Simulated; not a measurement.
# ZnCd2Se3: what a guessed cell relaxes into, part 3 of 3

The task: take a trial cell of ZnCd2Se3 to zero force and stress.

DFT PBE, scalar-relativistic, plane waves, PAW. The steps go on from the part before.

### Step 4. Final relaxation

The end of the coarse run is made exact in the group found at a tolerance of 0.06 Å and reduced to its primitive cell.

Contents of input.yaml:

```yaml
crystal:
  lattice:
    - [4.2677197638, 0.0, 0.0]
    - [-2.1338598819, 3.6959537317, 0.0]
    - [0.0, 0.0, 10.5188953682]
  atoms:
    - { symbol: Zn, position: [0.3333333333, 0.6666666667, 0.66591147] }
    - { symbol: Cd, position: [0.0, 0.0, 0.9944965321] }
    - { symbol: Cd, position: [0.6666666667, 0.3333333333, 0.3423163015] }
    - { symbol: Se, position: [0.3333333333, 0.6666666667, 0.9017883363] }
    - { symbol: Se, position: [0.6666666667, 0.3333333333, 0.597098043] }
    - { symbol: Se, position: [0.0, 0.0, 0.2483893171] }
basis:
  ecutwfc: 420
kpoints:
  mp_grid: { grid: [12, 12, 4] }
hamiltonian:
  xc: pbe
scf:
  occupations: { method: gaussian, width: 0.02 }
output:
  forces: true
  stress: true
  eigenvalues: true
relax:
  adjacent_minimum: "off"
  f_tol: 0.01
  max_steps: 80
  cell: { stress_tol: 0.05 }
```

Command:

```bash
dft run input.yaml --threads 1 --pin off --max-ram 2560MiB --backend cpu --events-out ev --progress --plain --runs-dir out
```

Output:

```text
Warning: RAYON_NUM_THREADS=1 ignored (pool sized by the plan → 1); use --threads N
Engine: dft, x86_64-unknown-linux-gnu
Pseudopotentials: kind: paw
Pseudopotential: Zn, paw, valence charge 12, recommended cutoff 420 eV (normal), Zn.paw
Pseudopotential: Cd, paw, valence charge 20, recommended cutoff 420 eV (normal), Cd.paw
Pseudopotential: Se, paw, valence charge 16, recommended cutoff 420 eV (normal), Se.paw
Functional definition: PBE
  parameter kappa = 0.804
  parameter beta = 0.06672455060314922
  exchange = pbe_x(kappa = kappa, mu = beta*pi^2/3)
  correlation = pbe_c(beta = beta)
Crystal: 6 atoms, lattice volume = 165.918 Å³
Basis set: ecut = 420 eV, 3245 PW (Γ), exchange–correlation on 60×60×144 points (8 copies of the dense FFT grid, shifted against one another)
Bands: 60, of which v1, the nominal top of the filled ones, is band 50 counted from 1 (49 counted from 0)
Symmetry: 6 space group operations
Space group: P3m1 (ITA 156), of the structure as read, at distance tolerance 5.5e-5 Å
k-points: 69 of 576 (time reversal used)
Non-local potential: Zn, projectors of the file, l = 0: 2, l = 1: 2, l = 2: 3, l = 3: 1
Non-local potential: Cd, projectors of the file, l = 0: 3, l = 1: 2, l = 2: 2, l = 3: 1
Non-local potential: Se, projectors of the file, l = 0: 2, l = 1: 2, l = 2: 3, l = 3: 1
PAW form: soft (Blöchl's): semilocal exchange-correlation on the pseudo side does not see the compensation charge
PAW one-centre angular grid: Zn, 590 points (default); XC on 64 Gauss nodes
PAW one-centre angular grid: Cd, 590 points (default); XC on 64 Gauss nodes
PAW one-centre angular grid: Se, 590 points (default); XC on 64 Gauss nodes
Initial density: superposition of atomic densities (neutral atoms: chi_scale 0, normalization atom), corrected by the library's trained network
Initial wavefunctions: pseudopotential atomic-orbital guess
Functional: x = pbe(κ = 0.804, μ = 0.2195149727645171), c = pbe(β = 0.06672455060314922)
SCF iter   1: F=—  HF=-36238.999257 eV  |F-HF|=—  |Δ(HF+E_count)|=         —  Δρ=1.00e-3  dr2=4.32e-3  ethr=1.77e-3  ⟨swp⟩=6.2  Hψ=14523  notcnv=0  defer=1
preconditioner: auto → Resta (q_TF=auto, 2.508 Å⁻¹)  ε∞=4.5  [insulator: Δε(μ)=0.530 eV  Ē_g=11.343 eV  σ=0.020 eV  W_gap=1.00  n_scr=50 (ndim 8)  ℏωp=21.2 eV  f_vac=0.191  D(μ)=0.00/eV (n_scr^D=0)  ε∞_Penn≈4.5]
SCF iter   2: F=—  HF=-36239.000353 eV  |F-HF|=—  |Δ(HF+E_count)|=   1.10e-3  Δρ=5.66e-4  dr2=1.10e-3  ethr=4.32e-6  ⟨swp⟩=2.0  Hψ=6943  notcnv=0  defer=339
SCF iter   3: F=—  HF=-36239.000412 eV  |F-HF|=—  |Δ(HF+E_count)|=   5.96e-5  Δρ=2.76e-4  dr2=1.11e-4  ethr=1.10e-6  ⟨swp⟩=2.0  Hψ=5970  notcnv=0  defer=339
SCF iter   4: F=—  HF=-36239.000443 eV  |F-HF|=—  |Δ(HF+E_count)|=   3.04e-5  Δρ=1.38e-4  dr2=3.86e-5  ethr=1.11e-7  ⟨swp⟩=2.6  Hψ=6314  notcnv=0  defer=339
SCF iter   5: F=—  HF=-36239.000414 eV  |F-HF|=—  |Δ(HF+E_count)|=   2.93e-5  Δρ=7.98e-5  dr2=1.24e-5  ethr=3.86e-8  ⟨swp⟩=2.0  Hψ=4732  notcnv=0  defer=339
SCF iter   6: F=—  HF=-36239.000428 eV  |F-HF|=—  |Δ(HF+E_count)|=   1.46e-5  Δρ=2.53e-5  dr2=1.54e-6  ethr=1.24e-8  ⟨swp⟩=2.0  Hψ=5595  notcnv=0  defer=339
SCF iter   7: F=—  HF=-36239.000431 eV  |F-HF|=—  |Δ(HF+E_count)|=   2.38e-6  Δρ=1.00e-5  dr2=1.71e-7  ethr=1.54e-9  ⟨swp⟩=2.0  Hψ=6061  notcnv=0  defer=339
SCF iter   8: F=-36239.000431 eV  HF=-36239.000431 eV  |F-HF|=1.14e-9  |Δ(HF+E_count)|=   3.23e-7  Δρ=2.66e-6  dr2=1.41e-8  ethr=1.00e-10  ⟨swp⟩=8.4  Hψ=18740  notcnv=0
SCF 1 converged in 8 iterations: F = -36239.000431 eV  dr2 = 1.41e-8
relax step   1: F+E_penalty+E_count = -36239.00043084 eV  Δ(F+E_penalty+E_count) = +0.000e0 eV  max|allowed force component| = 2.139e-2 eV/Å  Δτ_max = 0.0000 Å  P = -0.050 GPa  Ω = 165.918 Å³  (8 SCF iters, dr2 threshold 1.00e-7 eV, accepted)
Crystal: 6 atoms, lattice volume = 165.710 Å³
Basis set: ecut = 420 eV, 3221 PW (Γ), exchange–correlation on 60×60×144 points (8 copies of the dense FFT grid, shifted against one another)
Initial density: handed on by an earlier stage of this run
Initial wavefunctions: those handed on with the density
iter 1 solved again at ethr=9.26e-8 eV; its pass at ethr=3.10e-3 eV (dr2=9.26e-5 eV) is discarded
SCF iter   1: F=—  HF=-36239.000666 eV  |F-HF|=—  |Δ(HF+E_count)|=         —  Δρ=2.52e-4  dr2=9.10e-5  ethr=9.26e-8  ⟨swp⟩=2.8  Hψ=16562  notcnv=0
preconditioner: auto → Resta (q_TF=auto, 2.508 Å⁻¹)  ε∞=4.5  [insulator: Δε(μ)=0.549 eV  Ē_g=11.342 eV  σ=0.020 eV  W_gap=1.00  n_scr=50 (ndim 8)  ℏωp=21.2 eV  f_vac=0.188  D(μ)=0.00/eV (n_scr^D=0)  ε∞_Penn≈4.5]
SCF iter   2: F=—  HF=-36239.000619 eV  |F-HF|=—  |Δ(HF+E_count)|=   4.70e-5  Δρ=1.11e-4  dr2=1.41e-5  ethr=9.10e-8  ⟨swp⟩=2.0  Hψ=5763  notcnv=0
SCF iter   3: F=—  HF=-36239.000591 eV  |F-HF|=—  |Δ(HF+E_count)|=   2.86e-5  Δρ=2.50e-5  dr2=1.02e-6  ethr=1.41e-8  ⟨swp⟩=2.0  Hψ=6693  notcnv=0
SCF iter   4: F=—  HF=-36239.000591 eV  |F-HF|=—  |Δ(HF+E_count)|=   3.95e-7  Δρ=1.74e-5  dr2=3.87e-7  ethr=1.02e-9  ⟨swp⟩=2.0  Hψ=7038  notcnv=0
SCF iter   5: F=—  HF=-36239.000591 eV  |F-HF|=—  |Δ(HF+E_count)|=   1.59e-7  Δρ=5.95e-6  dr2=5.88e-8  ethr=3.87e-10  ⟨swp⟩=2.0  Hψ=5160  notcnv=0
SCF iter   6: F=-36239.000591 eV  HF=-36239.000591 eV  |F-HF|=7.68e-9  |Δ(HF+E_count)|=   8.00e-9  Δρ=2.16e-6  dr2=9.96e-9  ethr=2.86e-11  ⟨swp⟩=4.0  Hψ=14212  notcnv=0
the search or the solves at the SCF's close seem to have found levels that the self-consistency loop had missed (the run counts 1). By its estimate they hold under 1e-12 electrons; where the run keeps them, the occupations were computed again with them
SCF 2 converged in 6 iterations: F = -36239.000591 eV  dr2 = 9.96e-9
relax step   2: F+E_penalty+E_count = -36239.00059087 eV  Δ(F+E_penalty+E_count) = -1.600e-4 eV  max|allowed force component| = 8.909e-3 eV/Å  Δτ_max = 0.0030 Å  P = +0.004 GPa  Ω = 165.710 Å³  energy of the carried Pulay correction = +4.919e-5 eV  (6 SCF iters, dr2 threshold 2.86e-8 eV, accepted)
Initial wavefunctions: pseudopotential atomic-orbital guess (no wavefunctions were taken with the density)
iter 1 solved again at ethr=8.76e-8 eV; its pass at ethr=3.10e-3 eV (dr2=8.76e-5 eV) is discarded
SCF iter   1: F=—  HF=-36239.000562 eV  |F-HF|=—  |Δ(HF+E_count)|=         —  Δρ=3.68e-6  dr2=1.20e-8  ethr=8.76e-8  ⟨swp⟩=3.0  Hψ=25392  notcnv=0
eigensolver tolerance schedule: the retry pair's looser diagonalisation over-reported the residual by 7270.53 of it (diagonalisation noise at 0.26 of the residual, at the tolerance the schedule requests for it); recorded, not acted on — ethr = c·dr2/N_el stays at c = 1.0e-1
preconditioner: auto → Resta (q_TF=auto, 2.508 Å⁻¹)  ε∞=4.5  [insulator: Δε(μ)=0.548 eV  Ē_g=11.342 eV  σ=0.020 eV  W_gap=1.00  n_scr=50 (ndim 8)  ℏωp=21.2 eV  f_vac=0.188  D(μ)=0.00/eV (n_scr^D=0)  ε∞_Penn≈4.5]
SCF iter   2: F=—  HF=-36239.000536 eV  |F-HF|=—  |Δ(HF+E_count)|=   2.64e-5  Δρ=2.71e-6  dr2=8.16e-9  ethr=1.20e-11  ⟨swp⟩=2.7  Hψ=8161  notcnv=0
SCF iter   3: F=—  HF=-36239.000536 eV  |F-HF|=—  |Δ(HF+E_count)|=   3.79e-9  Δρ=1.13e-6  dr2=2.58e-9  ethr=8.16e-12  ⟨swp⟩=2.0  Hψ=4899  notcnv=0
SCF iter   4: F=—  HF=-36239.000536 eV  |F-HF|=—  |Δ(HF+E_count)|=   3.10e-9  Δρ=4.25e-7  dr2=4.78e-10  ethr=2.58e-12  ⟨swp⟩=2.0  Hψ=5879  notcnv=0
SCF iter   5: F=—  HF=-36239.000536 eV  |F-HF|=—  |Δ(HF+E_count)|=  4.87e-10  Δρ=2.23e-7  dr2=1.07e-10  ethr=1.00e-12  ⟨swp⟩=2.0  Hψ=5009  notcnv=0
SCF iter   6: F=-36239.000536 eV  HF=-36239.000536 eV  |F-HF|=7.28e-12  |Δ(HF+E_count)|=  1.46e-10  Δρ=5.39e-8  dr2=6.10e-12  ethr=1.00e-12  ⟨swp⟩=4.0  Hψ=14150  notcnv=0
SCF 3 converged in 6 iterations: F = -36239.000536 eV  dr2 = 6.10e-12
relax step   3: F+E_penalty+E_count = -36239.00053554 eV  Δ(F+E_penalty+E_count) = +5.532e-5 eV  max|allowed force component| = 8.929e-3 eV/Å  Δτ_max = 0.0000 Å  P = +0.004 GPa  Ω = 165.710 Å³  stress off target by 5.77e-3 GPa  SCF on the basis re-selected at this cell (its energy is not comparable with the rows above)  (6 SCF iters)
basis re-selected at this cell: Δ(F+E_penalty+E_count) = +5.532e-5 eV, ΔP = +0.000 GPa vs the last step (what re-selecting the basis moved, of the pressure what is left beyond the Pulay correction that the steps carried, after the strain that the cell walked since its last selection, with what the two solves' SCF thresholds leave and, on support functions, any second-order correction that the steps lacked; it is no measure of the basis error at this ecutwfc). This SCF's stress stands 5.77e-3 GPa from its target on what of the cell is left free (relax.cell.stress_tol is 5.00e-2 GPa) and its largest allowed force component is 8.93e-3 eV/Å (relax.f_tol is 1.00e-2 eV/Å): within both
SCF converged after 6 iterations
Free energy (F): -36239.000536 eV
Harris-Foulkes:  -36239.000536 eV  (|F-HF|=7.28e-12)
Internal energy: -36239.000536 eV  (E = F + TS)
E sigma→0 (E₀):  -36239.000536 eV
Fermi energy:    6.951114 eV
--- Per-component energies (eV) ---
  E_band       = -2215.622476
  E_kinetic    = 1494.660794
  E_local      = -17521.348938  (includes V_loc(G=0)·N_el)
  E_nonlocal   = -1105.075124
  E_hartree    = 8263.569620
  E_xc         = -801.812756
  E_vxc        = -787.747092  (∫ρ·V_xc dr)
  E_paw        = -15730.139859  (= ΣΔE_a)
  E_vpaw       = -823.249223  (= ΣTr[D̂ρ^β])
  E_aug_tail   = -0.002150  (compensation charges beyond the density's cutoff)
  E_ewald      = -10838.852123
  E_smearing   = -0.000000  (= −TS)
  E_closure    = -0.000000  (closes the sum)
  Σ components = -36239.000536   (vs F -36239.000536, Δ=0.00e0)
--- Forces (eV/Å), atoms counted from 1 ---
  atom   1  Zn     0.00000000     0.00000000     0.00892925
  atom   2  Cd     0.00000000     0.00000000    -0.00063006
  atom   3  Cd     0.00000000     0.00000000    -0.00161113
  atom   4  Se     0.00000000     0.00000000    -0.00820929
  atom   5  Se    -0.00000000     0.00000000     0.00141085
  atom   6  Se    -0.00000000     0.00000000     0.00011131
  max |Σ_I F_I| component: 9.35e-7 eV/Å
--- Stress (GPa, compression-positive) ---
        0.005774       0.000000       0.000000
        0.000000       0.005774       0.000000
       -0.000000       0.000000      -0.000299
  P = ⅓ Tr σ = 0.0038 GPa (0.038 kbar)
--- Band table (eV; the first three rows and the last of 69) ---
  k-point 0: bands = ["-94.9242", "-94.9047", "-55.9936", "-55.9936", "-55.9919", "-55.9755", "-55.9755", "-55.9697", "-40.1498", "-40.1498", "-40.1372", "-40.1372", "-40.1357", "-39.9515", "-39.9459", "-39.9459", "-39.9359", "-39.9359", "-39.9290", "-39.9232", "-39.9232", "-39.9104", "-39.9104", "-5.9310", "-5.5724", "-5.5183", "-1.1505", "-1.1505", "-1.1037", "-1.1037", "-1.0814", "-0.8565", "-0.8390", "-0.8390", "-0.8250", "-0.8250", "0.3395", "0.3395", "0.4245", "0.5568", "0.5568", "2.9978", "3.1439", "5.8546", "5.8546", "6.2233", "6.2233", "6.5476", "6.6767", "6.6767", "7.2250", "8.8015", "9.3483", "12.4005", "12.4005", "12.4067", "12.8074", "13.0437", "13.0437", "13.4077"]
  k-point 1: bands = ["-94.9242", "-94.9047", "-55.9936", "-55.9936", "-55.9919", "-55.9755", "-55.9755", "-55.9697", "-40.1498", "-40.1498", "-40.1372", "-40.1372", "-40.1357", "-39.9515", "-39.9459", "-39.9459", "-39.9359", "-39.9359", "-39.9290", "-39.9232", "-39.9232", "-39.9104", "-39.9104", "-5.9138", "-5.6439", "-5.4639", "-1.1503", "-1.1503", "-1.1039", "-1.1039", "-1.1018", "-0.8388", "-0.8388", "-0.8262", "-0.8252", "-0.8252", "0.3395", "0.3395", "0.4479", "0.5569", "0.5569", "2.4560", "3.9069", "5.8274", "5.8274", "5.8433", "6.2957", "6.2957", "6.6280", "6.6280", "7.8243", "8.7817", "9.2722", "12.1594", "12.4509", "12.4509", "12.7011", "13.0618", "13.0618", "13.3455"]
  k-point 2: bands = ["-94.9242", "-94.9047", "-55.9936", "-55.9936", "-55.9919", "-55.9755", "-55.9755", "-55.9697", "-40.1498", "-40.1498", "-40.1372", "-40.1372", "-40.1357", "-39.9515", "-39.9459", "-39.9459", "-39.9359", "-39.9359", "-39.9290", "-39.9232", "-39.9232", "-39.9104", "-39.9104", "-5.8917", "-5.6940", "-5.4359", "-1.1500", "-1.1500", "-1.1185", "-1.1041", "-1.1041", "-0.8386", "-0.8386", "-0.8255", "-0.8255", "-0.7996", "0.3396", "0.3396", "0.4742", "0.5569", "0.5569", "2.2200", "4.7688", "4.9528", "5.8051", "5.8051", "6.3933", "6.3933", "6.5492", "6.5492", "8.2922", "8.7149", "9.1530", "11.9653", "12.5048", "12.5048", "12.5970", "13.1195", "13.1195", "13.2378"]
  k-point 68: bands = ["-94.9242", "-94.9047", "-55.9938", "-55.9938", "-55.9919", "-55.9757", "-55.9757", "-55.9697", "-40.1498", "-40.1498", "-40.1372", "-40.1372", "-40.1356", "-39.9514", "-39.9459", "-39.9459", "-39.9359", "-39.9358", "-39.9290", "-39.9233", "-39.9232", "-39.9104", "-39.9103", "-5.3870", "-5.3386", "-5.3295", "-1.0455", "-1.0401", "-1.0114", "-0.8821", "-0.8795", "-0.8519", "-0.8470", "-0.8299", "-0.5801", "-0.4188", "0.4314", "0.4967", "0.5148", "0.5494", "0.7037", "2.3110", "2.7427", "2.8054", "4.1627", "4.4417", "4.4695", "5.0701", "5.0911", "5.1361", "10.8624", "10.9228", "11.1339", "11.7232", "11.9269", "12.2337", "12.8953", "13.2832", "13.5552", "15.0472"]
--- Relaxed structure (2 steps of the walk, 2 accepted, 1 SCFs on fresh bases) ---
  F+E_penalty+E_count = -36239.00053554 eV   max|allowed force component| = 8.929e-3 eV/Å   (the final SCF, on the basis selected at the relaxed cell)
  cell:  # Å, volume = 165.7099 Å³
    - [4.264708031812111, 0.0, 0.0]
    - [-2.1323540159060554, 3.6933454952728217, 1.3817566074015393e-33]
    - [0.0, 3.9325582062745285e-33, 10.52056592240487]
  atoms:
    - { symbol: Zn, position: [0.33333333333333326, 0.6666666666666665, 0.6659304514245689] }
    - { symbol: Cd, position: [2.3053658045060936e-34, 4.6608736586045e-34, 0.9947247321098253] }
    - { symbol: Cd, position: [0.6666666666666666, 0.33333333333333326, 0.3426016084118909] }
    - { symbol: Se, position: [0.33333333333333326, 0.6666666666666665, 0.9015346779525121] }
    - { symbol: Se, position: [0.6666666666666666, 0.33333333333333326, 0.5969774030457863] }
    - { symbol: Se, position: [-6.242148239356417e-35, -8.974353007250904e-35, 0.24823112705541578] }
```

Run time: 2.9 min. Hardware: 1 thread of Intel Xeon Platinum 8488C (Sapphire Rapids), shared host; peak memory 0.81 GiB.

Step by step:

| step | energy from step 1 (eV/cell) | largest force component (eV/Å) | pressure (GPa) | volume (Å³) |
| --- | --- | --- | --- | --- |
| 1 | 0.0000 | 0.0214 | -0.05 | 165.92 |
| 2 | -0.0002 | 0.0089 | 0.00 | 165.71 |
| 3 | -0.0001 | 0.0089 | 0.00 | 165.71 |

Step 1 is the start. Step 3 repeats the geometry before it on a plane-wave basis chosen anew for that cell, so its energy need not be comparable with the rows above.

|  | before | after | change |
| --- | --- | --- | --- |
| a (Å) | 4.268 | 4.265 | -0.1 % |
| b (Å) | 4.268 | 4.265 | -0.1 % |
| c (Å) | 10.519 | 10.521 | 0.0 % |
| volume (Å³/atom) | 27.65 | 27.62 | -0.1 % |
| shortest distance (Å) | 2.481 | 2.479 | -0.1 % |
| space group (0.01 Å) | P3m1 | P3m1 | same |

Forces and stress were held to the start's 6 operations: a distortion of lower symmetry was not tested.

### Step 5. Variant: dispersion d3bj

Contents of input.yaml:

```yaml
crystal:
  lattice:
    - [4.2647080318, 0.0, 0.0]
    - [-2.1323540159, 3.6933454953, 0.0]
    - [0.0, 0.0, 10.5205659224]
  atoms:
    - { symbol: Zn, position: [0.3333333333, 0.6666666667, 0.6659304514] }
    - { symbol: Cd, position: [0.0, 0.0, 0.9947247321] }
    - { symbol: Cd, position: [0.6666666667, 0.3333333333, 0.3426016084] }
    - { symbol: Se, position: [0.3333333333, 0.6666666667, 0.901534678] }
    - { symbol: Se, position: [0.6666666667, 0.3333333333, 0.596977403] }
    - { symbol: Se, position: [0.0, 0.0, 0.2482311271] }
basis:
  ecutwfc: 420
kpoints:
  mp_grid: { grid: [12, 12, 4] }
hamiltonian:
  xc: pbe
  dispersion: d3bj
scf:
  occupations: { method: gaussian, width: 0.02 }
output:
  forces: true
  eigenvalues: true
  stress: true
```

Command:

```bash
dft run input.yaml --threads 1 --pin off --max-ram 2560MiB --backend cpu --events-out ev --progress --plain --runs-dir out
```

Output (excerpt; [...] marks lines left out):

```text
Warning: RAYON_NUM_THREADS=1 ignored (pool sized by the plan → 1); use --threads N
[...]
Pseudopotentials: kind: paw
Pseudopotential: Zn, paw, valence charge 12, recommended cutoff 420 eV (normal), Zn.paw
Pseudopotential: Cd, paw, valence charge 20, recommended cutoff 420 eV (normal), Cd.paw
Pseudopotential: Se, paw, valence charge 16, recommended cutoff 420 eV (normal), Se.paw
Functional definition: PBE
[...]
Crystal: 6 atoms, lattice volume = 165.710 Å³
[...]
  atom   3  Cd    -0.00000000     0.00000000    -0.00052572
  atom   4  Se     0.00000000    -0.00000000    -0.01102719
  atom   5  Se     0.00000000    -0.00000000     0.00699361
  atom   6  Se     0.00000000    -0.00000000    -0.00486137
[...]
--- Stress (GPa, compression-positive) ---
       -2.013020      -0.000000       0.000000
       -0.000000      -2.013020       0.000000
        0.000000       0.000000      -2.013071
  P = ⅓ Tr σ = -2.0130 GPa (-20.130 kbar)
--- Band table (eV; the first three rows and the last of 69) ---
[...]
```

It took 53 s on 1 thread of Intel Xeon Platinum 8488C (Sapphire Rapids), shared host; peak memory 0.78 GiB.

| run | ending | energy change | pressure (GPa) | gap (eV) | force (eV/Å) | cycles | time |
| --- | --- | --- | --- | --- | --- | --- | --- |
| step 4 | converged | 0 | 0.0 | 0.55 | 0.01 | - | 2.9 min |
| variant | converged | -302.4 meV/atom (offset of the dispersion model) | -2.0 | 0.55 | 0.01 | 8 | 53 s |

Changing the dispersion term moves the energy by -302.4 meV/atom, and the pressure goes from 0.0 to -2.0 GPa. The dispersion term adds attraction between atoms and pulls the pressure down.

### Step 6. Results

What follows sums up all 3 parts. Changes of volume or cell count from the first structure of part 1.

| quantity | value |
| --- | --- |
| symmetry at the end (tolerance 0.02 Å) | space group P3m1 (No. 156) |
| conventional cell | a = 4.265 Å, b = 4.265 Å, c = 10.521 Å, α = 90.00°, β = 90.00°, γ = 120.00° |
| volume | 27.62 Å³/atom |
| energy over the elements | -0.64 eV/atom |
| gap on the mesh | 0.55 eV |

**Reading.** The space group P3m1 (No. 156) is kept, and the volume per atom grows by 12.4 % from the first guess. A negative formation energy is needed for stability but isn't enough; other structures and compounds were not set against it here. No finished test with a distortion of lower symmetry is shown, so the end may be a saddle point.
